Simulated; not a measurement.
**Sn5C: what a guessed cell relaxes into**

Where does this trial cell of Sn5C go when cell and atoms are let free?

Method: DFT PBE, scalar-relativistic, plane waves, PAW.

1 further run of the same task is left out (for a known fault of the program).

### Step 1. Starting point

The structure is cubic, space group F-43m (No. 216). The conventional cell has a = 8.421 Å, b = 8.421 Å, c = 8.421 Å, α = 90.00°, β = 90.00°, γ = 90.00°. Sn (site symmetry -43m) is surrounded by 12 Sn at 3.49 Å and 4 C at 3.65 Å. Around Sn (site symmetry 3m) lie 9 Sn at 2.98 to 3.49 Å and 3 C at 3.49 Å. Around C (site symmetry -43m) lie 16 Sn at 3.49 to 3.65 Å.

Structure file:

```
Sn C
1.0
     0.00000    4.21031    4.21031
     4.21031    0.00000    4.21031
     4.21031    4.21031    0.00000
Sn C
5 1
Direct
  0.75000 0.75000 0.75000
  0.37500 0.37500 0.87500
  0.37500 0.87500 0.37500
  0.87500 0.37500 0.37500
  0.37500 0.37500 0.37500
  0.00000 0.00000 0.00000
```

The cell is invented: species swapped into a database cell of HoCu5 (F-43m, No. 216), with C on the Ho sites and Sn on the Cu sites. Lengths come from tabulated atomic sizes and are only a guess.

### Step 2. Probe: one point on a coarse mesh

File input.yaml:

```yaml
crystal:
  lattice:
    - [0.0, 4.2103143, 4.2103143]
    - [4.2103143, 0.0, 4.2103143]
    - [4.2103143, 4.2103143, 0.0]
  atoms:
    - { symbol: Sn, position: [0.75, 0.75, 0.75] }
    - { symbol: Sn, position: [0.375, 0.375, 0.875] }
    - { symbol: Sn, position: [0.375, 0.875, 0.375] }
    - { symbol: Sn, position: [0.875, 0.375, 0.375] }
    - { symbol: Sn, position: [0.375, 0.375, 0.375] }
    - { symbol: C, position: [0.0, 0.0, 0.0] }
basis:
  ecutwfc: 420
kpoints:
  mp_grid: { grid: [4, 4, 4] }
hamiltonian:
  xc: pbe
scf:
  occupations: { method: gaussian, width: 0.1 }
  lower_state_search: "off"
output:
  forces: true
  stress: true
  eigenvalues: true
```

Run with:

```console
$ dft run input.yaml --threads 1 --pin off --max-ram 2560MiB --backend cpu --events-out ev --progress --plain --runs-dir out
```

The log of the run, shortened:

```text
Warning: RAYON_NUM_THREADS=1 ignored (pool sized by the plan → 1); use --threads N
[...]
Pseudopotentials: kind: paw
Pseudopotential: Sn, paw, valence charge 14, recommended cutoff 420 eV (normal), Sn.paw
Pseudopotential: C, paw, valence charge 4, recommended cutoff 420 eV (normal), C.paw
Functional definition: PBE
[...]
Crystal: 6 atoms, lattice volume = 149.270 Å³
Basis set: ecut = 420 eV, 2891 PW (Γ), exchange–correlation on 80×80×80 points (8 copies of the dense FFT grid, shifted against one another)
Bands: 45, of which v1, the nominal top of the filled ones, is band 37 counted from 1 (36 counted from 0)
Symmetry: 24 space group operations
Space group: F-43m (ITA 216), of the structure as read, at distance tolerance 5.3e-5 Å
k-points: 8 of 64 (time reversal used)
[...]
SCF iter   1: F=—  HF=-30364.241903 eV  |F-HF|=—  |Δ(HF+E_count)|=         —  Δρ=7.77e-3  dr2=3.02e-1  ethr=1.77e-3  ⟨swp⟩=6.9  Hψ=1493  notcnv=0
[...]
SCF iter   7: F=-30364.213968 eV  HF=-30364.213968 eV  |F-HF|=1.67e-8  |Δ(HF+E_count)|=   4.39e-8  Δρ=3.69e-6  dr2=3.34e-8  ethr=1.35e-10  ⟨swp⟩=10.2  Hψ=1751  notcnv=0
[...]
SCF converged after 7 iterations
Free energy (F): -30364.213968 eV
[...]
E sigma→0 (E₀):  -30364.199178 eV
Entropy (-TS):   -0.029580 eV (-4.930 meV/atom)
Fermi energy:    10.124036 eV
[...]
--- Forces (eV/Å), atoms counted from 1 ---
  atom   1  Sn     0.00000000    -0.00000000     0.00000000
  atom   2  Sn     0.11427666     0.11427666    -0.11427666
  atom   3  Sn     0.11427666    -0.11427666     0.11427666
  atom   4  Sn    -0.11427666     0.11427666     0.11427666
  atom   5  Sn    -0.11427666    -0.11427666    -0.11427666
  atom   6  C     -0.00000000    -0.00000000     0.00000000
[...]
--- Stress (GPa, compression-positive) ---
        4.443258      -0.000000      -0.000000
        0.000000       4.443258       0.000000
       -0.000000       0.000000       4.443258
  P = ⅓ Tr σ = 4.4433 GPa (44.433 kbar)
--- Band table (eV; the first three rows and the last of 8) ---
[...]
```

Wall time 4.6 s (1 thread of Arm Neoverse V1, shared host); peak memory 0.34 GiB.

From the probe: pressure 4.4 GPa, largest force 0.20 eV/Å, gap on this mesh none (metal). A cheap, loose relaxation comes first.

### Step 3. Rough relaxation on the coarse mesh

input.yaml: that of step 2 with these lines changed.

```diff
@@ -25 +25,6 @@
   eigenvalues: true
+relax:
+  adjacent_minimum: "off"
+  f_tol: 0.04
+  max_steps: 70
+  cell: { stress_tol: 0.4 }
```

Run with:

```console
$ dft run input.yaml --threads 1 --pin off --max-ram 2560MiB --backend cpu --events-out ev --progress --plain --runs-dir out
```

The log of the run:

```text
Warning: RAYON_NUM_THREADS=1 ignored (pool sized by the plan → 1); use --threads N
Engine: dft, aarch64-unknown-linux-gnu
Pseudopotentials: kind: paw
Pseudopotential: Sn, paw, valence charge 14, recommended cutoff 420 eV (normal), Sn.paw
Pseudopotential: C, paw, valence charge 4, recommended cutoff 420 eV (normal), C.paw
Functional definition: PBE
  parameter kappa = 0.804
  parameter beta = 0.06672455060314922
  exchange = pbe_x(kappa = kappa, mu = beta*pi^2/3)
  correlation = pbe_c(beta = beta)
Crystal: 6 atoms, lattice volume = 149.270 Å³
Basis set: ecut = 420 eV, 2891 PW (Γ), exchange–correlation on 80×80×80 points (8 copies of the dense FFT grid, shifted against one another)
Bands: 45, of which v1, the nominal top of the filled ones, is band 37 counted from 1 (36 counted from 0)
Symmetry: 24 space group operations
Space group: F-43m (ITA 216), of the structure as read, at distance tolerance 5.3e-5 Å
k-points: 8 of 64 (time reversal used)
Non-local potential: Sn, projectors of the file, l = 0: 2, l = 1: 2, l = 2: 2, l = 3: 2
Non-local potential: C, projectors of the file, l = 0: 2, l = 1: 2, l = 2: 1
PAW form: soft (Blöchl's): semilocal exchange-correlation on the pseudo side does not see the compensation charge
PAW one-centre angular grid: Sn, 590 points (default); XC on 64 Gauss nodes
PAW one-centre angular grid: C, 110 points (default); XC on 64 Gauss nodes
Initial density: superposition of atomic densities (neutral atoms: chi_scale 0, normalization atom), corrected by the library's trained network
Initial wavefunctions: pseudopotential atomic-orbital guess
Functional: x = pbe(κ = 0.804, μ = 0.2195149727645171), c = pbe(β = 0.06672455060314922)
SCF iter   1: F=—  HF=-30364.241903 eV  |F-HF|=—  |Δ(HF+E_count)|=         —  Δρ=7.77e-3  dr2=3.02e-1  ethr=1.77e-3  ⟨swp⟩=6.9  Hψ=1493  notcnv=0
preconditioner: auto → Resta (q_TF=auto, 2.427 Å⁻¹)  ε∞=3.1  [insulator: Δε(μ)=0.129 eV  Ē_g=18.157 eV  σ=0.100 eV  W_gap=0.62  n_scr=26 (ndim 8)  ℏωp=26.1 eV  f_vac=0.000  D(μ)=4.39/eV (n_scr^D=26)  ε∞_Penn≈3.1]
SCF iter   2: F=—  HF=-30364.216015 eV  |F-HF|=—  |Δ(HF+E_count)|=   2.59e-2  Δρ=2.50e-3  dr2=3.03e-2  ethr=4.08e-4  ⟨swp⟩=1.0  Hψ=424  notcnv=0
preconditioner: auto → Kerker (q_TF=auto, 2.427 Å⁻¹)  [metal: Δε(μ)=0.092 eV  Ē_g=18.190 eV  σ=0.100 eV  W_gap=0.46  n_scr=26 (ndim 8)  ℏωp=26.1 eV  f_vac=0.000  D(μ)=5.33/eV (n_scr^D=50)]
SCF iter   3: F=—  HF=-30364.213751 eV  |F-HF|=—  |Δ(HF+E_count)|=   2.26e-3  Δρ=4.92e-4  dr2=6.99e-4  ethr=4.10e-5  ⟨swp⟩=1.6  Hψ=356  notcnv=0
SCF iter   4: F=—  HF=-30364.213965 eV  |F-HF|=—  |Δ(HF+E_count)|=   2.13e-4  Δρ=2.21e-4  dr2=2.08e-4  ethr=9.45e-7  ⟨swp⟩=2.0  Hψ=440  notcnv=0
SCF iter   5: F=—  HF=-30364.213954 eV  |F-HF|=—  |Δ(HF+E_count)|=   1.08e-5  Δρ=9.29e-5  dr2=3.69e-5  ethr=2.81e-7  ⟨swp⟩=1.0  Hψ=346  notcnv=0
SCF iter   6: F=—  HF=-30364.213968 eV  |F-HF|=—  |Δ(HF+E_count)|=   1.44e-5  Δρ=1.08e-5  dr2=2.81e-7  ethr=4.98e-8  ⟨swp⟩=1.5  Hψ=354  notcnv=0
SCF iter   7: F=-30364.213968 eV  HF=-30364.213968 eV  |F-HF|=1.67e-8  |Δ(HF+E_count)|=   4.39e-8  Δρ=3.69e-6  dr2=3.34e-8  ethr=1.35e-10  ⟨swp⟩=10.2  Hψ=1751  notcnv=0
SCF 1 converged in 7 iterations: F = -30364.213968 eV  dr2 = 3.34e-8
relax step   1: F+E_penalty+E_count = -30364.21396831 eV  Δ(F+E_penalty+E_count) = +0.000e0 eV  max|allowed force component| = 1.143e-1 eV/Å  Δτ_max = 0.0000 Å  P = +4.443 GPa  Ω = 149.270 Å³  (7 SCF iters, dr2 threshold 1.00e-7 eV, accepted)
Crystal: 6 atoms, lattice volume = 169.032 Å³
Basis set: ecut = 420 eV, 3287 PW (Γ), exchange–correlation on 80×80×80 points (8 copies of the dense FFT grid, shifted against one another)
Initial density: handed on by an earlier stage of this run
Initial wavefunctions: those handed on with the density
iter 1 solved again at ethr=6.23e-5 eV; its pass at ethr=3.10e-3 eV (dr2=4.61e-2 eV) is discarded
SCF iter   1: F=—  HF=-30364.328069 eV  |F-HF|=—  |Δ(HF+E_count)|=         —  Δρ=3.73e-3  dr2=5.38e-2  ethr=6.23e-5  ⟨swp⟩=1.0  Hψ=2152  notcnv=0
preconditioner: auto → Kerker (q_TF=auto, 2.377 Å⁻¹)  [metal: Δε(μ)=0.047 eV  Ē_g=17.886 eV  σ=0.100 eV  W_gap=0.26  n_scr=50 (ndim 8)  ℏωp=24.6 eV  f_vac=0.000  D(μ)=6.74/eV (n_scr^D=58)]
SCF iter   2: F=—  HF=-30364.324176 eV  |F-HF|=—  |Δ(HF+E_count)|=   3.89e-3  Δρ=2.01e-3  dr2=1.43e-2  ethr=6.23e-5  ⟨swp⟩=1.0  Hψ=360  notcnv=0
SCF iter   3: F=—  HF=-30364.322309 eV  |F-HF|=—  |Δ(HF+E_count)|=   1.87e-3  Δρ=3.77e-4  dr2=6.30e-4  ethr=1.93e-5  ⟨swp⟩=1.4  Hψ=373  notcnv=0
SCF iter   4: F=—  HF=-30364.322241 eV  |F-HF|=—  |Δ(HF+E_count)|=   6.79e-5  Δρ=1.04e-4  dr2=2.25e-5  ethr=8.51e-7  ⟨swp⟩=2.4  Hψ=571  notcnv=0
SCF iter   5: F=—  HF=-30364.322214 eV  |F-HF|=—  |Δ(HF+E_count)|=   2.76e-5  Δρ=5.05e-5  dr2=5.64e-6  ethr=3.05e-8  ⟨swp⟩=2.0  Hψ=636  notcnv=0
SCF iter   6: F=-30364.322213 eV  HF=-30364.322214 eV  |F-HF|=1.83e-7  |Δ(HF+E_count)|=   2.14e-8  Δρ=1.02e-5  dr2=4.12e-7  ethr=8.11e-10  ⟨swp⟩=5.0  Hψ=1529  notcnv=0
SCF 2 converged in 6 iterations: F = -30364.322213 eV  dr2 = 4.12e-7
relax step   2: F+E_penalty+E_count = -30364.32221349 eV  Δ(F+E_penalty+E_count) = -1.082e-1 eV  max|allowed force component| = 1.196e-1 eV/Å  Δτ_max = 0.0208 Å  P = -1.786 GPa  Ω = 169.032 Å³  energy of the carried Pulay correction = -7.594e-3 eV  (6 SCF iters, dr2 threshold 6.00e-7 eV, accepted)
Crystal: 6 atoms, lattice volume = 162.906 Å³
Basis set: ecut = 420 eV, 3143 PW (Γ), exchange–correlation on 80×80×80 points (8 copies of the dense FFT grid, shifted against one another)
iter 1 solved again at ethr=2.40e-6 eV; its pass at ethr=3.10e-3 eV (dr2=1.78e-3 eV) is discarded
SCF iter   1: F=—  HF=-30364.371931 eV  |F-HF|=—  |Δ(HF+E_count)|=         —  Δρ=8.23e-4  dr2=1.93e-3  ethr=2.40e-6  ⟨swp⟩=3.0  Hψ=2206  notcnv=0
preconditioner: auto → Kerker (q_TF=auto, 2.392 Å⁻¹)  [metal: Δε(μ)=0.075 eV  Ē_g=17.962 eV  σ=0.100 eV  W_gap=0.39  n_scr=26 (ndim 8)  ℏωp=25.0 eV  f_vac=0.000  D(μ)=6.70/eV (n_scr^D=58)]
SCF iter   2: F=—  HF=-30364.371744 eV  |F-HF|=—  |Δ(HF+E_count)|=   1.87e-4  Δρ=4.82e-4  dr2=6.53e-4  ethr=2.40e-6  ⟨swp⟩=1.0  Hψ=360  notcnv=0
SCF iter   3: F=—  HF=-30364.371632 eV  |F-HF|=—  |Δ(HF+E_count)|=   1.11e-4  Δρ=1.04e-4  dr2=4.25e-5  ethr=8.82e-7  ⟨swp⟩=2.0  Hψ=419  notcnv=0
SCF iter   4: F=—  HF=-30364.371611 eV  |F-HF|=—  |Δ(HF+E_count)|=   2.16e-5  Δρ=2.88e-5  dr2=2.03e-6  ethr=5.74e-8  ⟨swp⟩=3.0  Hψ=726  notcnv=0
iter 5 did not close the SCF: its close was put off for the readings that it lacked (scf_convergence_deferred on its scf_iter line)
SCF iter   5: F=-30364.371610 eV  HF=-30364.371610 eV  |F-HF|=9.41e-8  |Δ(HF+E_count)|=   2.81e-7  Δρ=1.29e-5  dr2=3.62e-7  ethr=2.74e-9  ⟨swp⟩=3.0  Hψ=692  notcnv=0
SCF iter   6: F=-30364.371610 eV  HF=-30364.371610 eV  |F-HF|=2.50e-9  |Δ(HF+E_count)|=   1.35e-8  Δρ=2.24e-6  dr2=1.09e-8  ethr=4.90e-10  ⟨swp⟩=3.2  Hψ=1236  notcnv=0
SCF 3 converged in 6 iterations: F = -30364.371610 eV  dr2 = 1.09e-8
relax step   3: F+E_penalty+E_count = -30364.37161039 eV  Δ(F+E_penalty+E_count) = -4.940e-2 eV  max|allowed force component| = 1.364e-2 eV/Å  Δτ_max = 0.0121 Å  P = -0.303 GPa  Ω = 162.906 Å³  energy of the carried Pulay correction = -5.342e-3 eV  (6 SCF iters, dr2 threshold 6.00e-7 eV, accepted)
Basis set: ecut = 420 eV, 3143 PW (Γ), exchange–correlation on 90×90×90 points (8 copies of the dense FFT grid, shifted against one another)
Initial wavefunctions: pseudopotential atomic-orbital guess (no wavefunctions were taken with the density)
iter 1 solved again at ethr=1.76e-7 eV; its pass at ethr=3.10e-3 eV (dr2=1.30e-4 eV) is discarded
SCF iter   1: F=—  HF=-30364.377532 eV  |F-HF|=—  |Δ(HF+E_count)|=         —  Δρ=1.67e-4  dr2=4.04e-5  ethr=1.76e-7  ⟨swp⟩=3.6  Hψ=2378  notcnv=0
preconditioner: auto → Kerker (q_TF=auto, 2.392 Å⁻¹)  [metal: Δε(μ)=0.072 eV  Ē_g=17.969 eV  σ=0.100 eV  W_gap=0.37  n_scr=26 (ndim 8)  ℏωp=25.0 eV  f_vac=0.000  D(μ)=6.70/eV (n_scr^D=58)]
SCF iter   2: F=—  HF=-30364.377538 eV  |F-HF|=—  |Δ(HF+E_count)|=   5.96e-6  Δρ=8.07e-5  dr2=6.23e-6  ethr=5.46e-8  ⟨swp⟩=1.2  Hψ=374  notcnv=0
SCF iter   3: F=—  HF=-30364.377562 eV  |F-HF|=—  |Δ(HF+E_count)|=   2.40e-5  Δρ=1.47e-5  dr2=1.01e-7  ethr=8.41e-9  ⟨swp⟩=2.0  Hψ=448  notcnv=0
SCF iter   4: F=—  HF=-30364.377563 eV  |F-HF|=—  |Δ(HF+E_count)|=   2.91e-7  Δρ=3.11e-6  dr2=2.78e-8  ethr=1.37e-10  ⟨swp⟩=2.0  Hψ=458  notcnv=0
iter 5 did not close the SCF: its close was put off for the readings that it lacked (scf_convergence_deferred on its scf_iter line)
SCF iter   5: F=-30364.377563 eV  HF=-30364.377563 eV  |F-HF|=1.46e-10  |Δ(HF+E_count)|=   5.47e-9  Δρ=6.69e-7  dr2=8.87e-10  ethr=3.76e-11  ⟨swp⟩=2.0  Hψ=450  notcnv=0
SCF iter   6: F=-30364.377563 eV  HF=-30364.377563 eV  |F-HF|=7.28e-12  |Δ(HF+E_count)|=  4.37e-11  Δρ=1.39e-7  dr2=5.50e-11  ethr=1.20e-12  ⟨swp⟩=3.2  Hψ=1279  notcnv=0
SCF 4 converged in 6 iterations: F = -30364.377563 eV  dr2 = 5.50e-11
relax step   4: F+E_penalty+E_count = -30364.37756261 eV  Δ(F+E_penalty+E_count) = -5.952e-3 eV  max|allowed force component| = 1.348e-2 eV/Å  Δτ_max = 0.0000 Å  P = -0.286 GPa  Ω = 162.906 Å³  stress off target by 2.86e-1 GPa  SCF on the basis re-selected at this cell (its energy is not comparable with the rows above)  (6 SCF iters)
basis re-selected at this cell: Δ(F+E_penalty+E_count) = -5.952e-3 eV, ΔP = +0.016 GPa vs the last step (what re-selecting the basis moved, of the pressure what is left beyond the Pulay correction that the steps carried, after the strain that the cell walked since its last selection, with what the two solves' SCF thresholds leave and, on support functions, any second-order correction that the steps lacked; it is no measure of the basis error at this ecutwfc). The dense FFT grid was sized anew with the basis: this SCF ran on 45×45×45 points, the steps before it on 40×40×40, so part of this shift can come from that change (see relax.cell in the input reference). This SCF's stress stands 2.86e-1 GPa from its target on what of the cell is left free (relax.cell.stress_tol is 4.00e-1 GPa) and its largest allowed force component is 1.35e-2 eV/Å (relax.f_tol is 4.00e-2 eV/Å): within both
SCF converged after 6 iterations
Free energy (F): -30364.377563 eV
Harris-Foulkes:  -30364.377563 eV  (|F-HF|=7.28e-12)
Internal energy: -30364.344042 eV  (E = F + TS)
E sigma→0 (E₀):  -30364.360802 eV
Entropy (-TS):   -0.033520 eV (-5.587 meV/atom)
Fermi energy:    8.922275 eV
--- Per-component energies (eV) ---
  E_band       = -533.624211
  E_kinetic    = 1000.835588
  E_local      = -5103.119808  (includes V_loc(G=0)·N_el)
  E_nonlocal   = -134.879095
  E_hartree    = 3001.765257
  E_xc         = -1956.505038
  E_vxc        = -532.857577  (∫ρ·V_xc dr)
  E_paw        = -20770.595940  (= ΣΔE_a)
  E_vpaw       = -1767.133605  (= ΣTr[D̂ρ^β])
  E_aug_tail   = -0.000001  (compensation charges beyond the density's cutoff)
  E_ewald      = -6401.845005
  E_smearing   = -0.033520  (= −TS)
  E_closure    = -0.000000  (closes the sum)
  Σ components = -30364.377563   (vs F -30364.377563, Δ=0.00e0)
--- Forces (eV/Å), atoms counted from 1 ---
  atom   1  Sn     0.00000000     0.00000000    -0.00000000
  atom   2  Sn    -0.01347623    -0.01347623     0.01347623
  atom   3  Sn    -0.01347623     0.01347623    -0.01347623
  atom   4  Sn     0.01347623    -0.01347623    -0.01347623
  atom   5  Sn     0.01347623     0.01347623     0.01347623
  atom   6  C     -0.00000000    -0.00000000    -0.00000000
  max |Σ_I F_I| component: 3.01e-17 eV/Å
--- Stress (GPa, compression-positive) ---
       -0.286494      -0.000000      -0.000000
       -0.000000      -0.286494       0.000000
       -0.000000      -0.000000      -0.286494
  P = ⅓ Tr σ = -0.2865 GPa (-2.865 kbar)
--- Band table (eV; the first three rows and the last of 8) ---
  k-point 0: bands = ["-13.0373", "-12.9279", "-12.9279", "-12.9279", "-12.9216", "-12.9216", "-12.7697", "-12.7697", "-12.7644", "-12.7644", "-12.7644", "-12.7457", "-12.7457", "-12.7457", "-12.6584", "-12.6584", "-12.6584", "-12.6405", "-12.6405", "-12.6239", "-12.6239", "-12.6239", "-12.5245", "-12.5245", "-12.5245", "-2.1855", "0.8905", "2.8048", "3.6465", "3.6465", "3.6465", "3.9021", "5.5875", "5.5875", "5.5875", "7.8350", "7.8350", "8.0931", "8.0931", "8.0931", "11.2391", "11.2391", "11.2391", "14.7691", "14.7691"]
  k-point 1: bands = ["-13.0036", "-12.9204", "-12.9204", "-12.9109", "-12.8735", "-12.8735", "-12.7763", "-12.7763", "-12.7758", "-12.7656", "-12.7656", "-12.7348", "-12.7266", "-12.7266", "-12.6735", "-12.6684", "-12.6684", "-12.6585", "-12.6481", "-12.6481", "-12.6306", "-12.6306", "-12.5703", "-12.5703", "-12.5245", "-1.8485", "0.6605", "1.5371", "2.8415", "3.3871", "3.3871", "5.0205", "5.9181", "5.9181", "7.3026", "7.3026", "7.5489", "8.9449", "9.5555", "9.5555", "10.0075", "11.1228", "11.1228", "13.1121", "13.1121"]
  k-point 2: bands = ["-12.9762", "-12.9163", "-12.9163", "-12.8534", "-12.7897", "-12.7897", "-12.7829", "-12.7717", "-12.7717", "-12.7606", "-12.7539", "-12.7539", "-12.7271", "-12.7271", "-12.7251", "-12.6913", "-12.6913", "-12.6780", "-12.6780", "-12.6586", "-12.6512", "-12.6512", "-12.6040", "-12.6040", "-12.5245", "-1.1549", "-0.2929", "1.0978", "2.5578", "3.2065", "3.2065", "5.7779", "5.7779", "5.8283", "8.4542", "8.5948", "8.5948", "9.2080", "9.2080", "10.0252", "10.8842", "10.9757", "10.9757", "11.5831", "12.8797"]
  k-point 7: bands = ["-12.8916", "-12.8894", "-12.8889", "-12.8808", "-12.8011", "-12.7906", "-12.7809", "-12.7802", "-12.7788", "-12.7625", "-12.7568", "-12.7507", "-12.7304", "-12.7152", "-12.7116", "-12.7112", "-12.6920", "-12.6733", "-12.6684", "-12.6545", "-12.6512", "-12.6354", "-12.6350", "-12.6117", "-12.6096", "-0.3138", "-0.3056", "0.3132", "1.1601", "2.8640", "3.7734", "5.9478", "6.2235", "8.0845", "8.6563", "8.9341", "8.9626", "9.0232", "9.1457", "9.5195", "10.3197", "10.9485", "11.3074", "12.4106", "12.7253"]
--- Relaxed structure (3 steps of the walk, 3 accepted, 1 SCFs on fresh bases) ---
  F+E_penalty+E_count = -30364.37756261 eV   max|allowed force component| = 1.348e-2 eV/Å   (the final SCF, on the basis selected at the relaxed cell)
  cell:  # Å, volume = 162.9056 Å³
    - [-6.623983642764267e-34, 4.334796142956382, 4.334796142956382]
    - [4.334796142956382, 1.031812836661357e-33, 4.334796142956382]
    - [4.334796142956382, 4.334796142956382, 9.299053960034451e-34]
  atoms:
    - { symbol: Sn, position: [0.75, 0.75, 0.75] }
    - { symbol: Sn, position: [0.37440410958216186, 0.37440410958216186, 0.8767876712535144] }
    - { symbol: Sn, position: [0.37440410958216186, 0.8767876712535144, 0.37440410958216186] }
    - { symbol: Sn, position: [0.8767876712535144, 0.37440410958216186, 0.37440410958216186] }
    - { symbol: Sn, position: [0.37440410958216186, 0.37440410958216186, 0.37440410958216186] }
    - { symbol: C, position: [-4.463523698555075e-19, 1.0300439304357717e-19, 2.0600878608715638e-19] }
```

Wall time 23 s (1 thread of Arm Neoverse V1, shared host); peak memory 0.38 GiB.

The steps of the relaxation:

| step | E - E(step 1) (eV/cell) | largest force component (eV/Å) | pressure (GPa) | volume (Å³) |
| --- | --- | --- | --- | --- |
| 1 | 0.0000 | 0.1143 | 4.44 | 149.27 |
| 2 | -0.1082 | 0.1196 | -1.79 | 169.03 |
| 3 | -0.1576 | 0.0136 | -0.30 | 162.91 |
| 4 | -0.1636 | 0.0135 | -0.29 | 162.91 |

Step 1 is the start. Step 4 repeats the geometry before it on a plane-wave basis chosen anew for that cell, so its energy need not be comparable with the rows above.

Lengths and angles in the start's conventional setting:

|  | before | after | change |
| --- | --- | --- | --- |
| a (Å) | 8.421 | 8.670 | +3.0 % |
| b (Å) | 8.421 | 8.670 | +3.0 % |
| c (Å) | 8.421 | 8.670 | +3.0 % |
| volume (Å³/atom) | 24.88 | 27.15 | +9.1 % |
| shortest distance (Å) | 2.977 | 3.051 | +2.5 % |
| space group (0.01 Å) | F-43m | F-43m | same |

Forces and stress were held to the start's 24 operations: a distortion of lower symmetry was not tested.

(Part 1 of 2 ends here.)
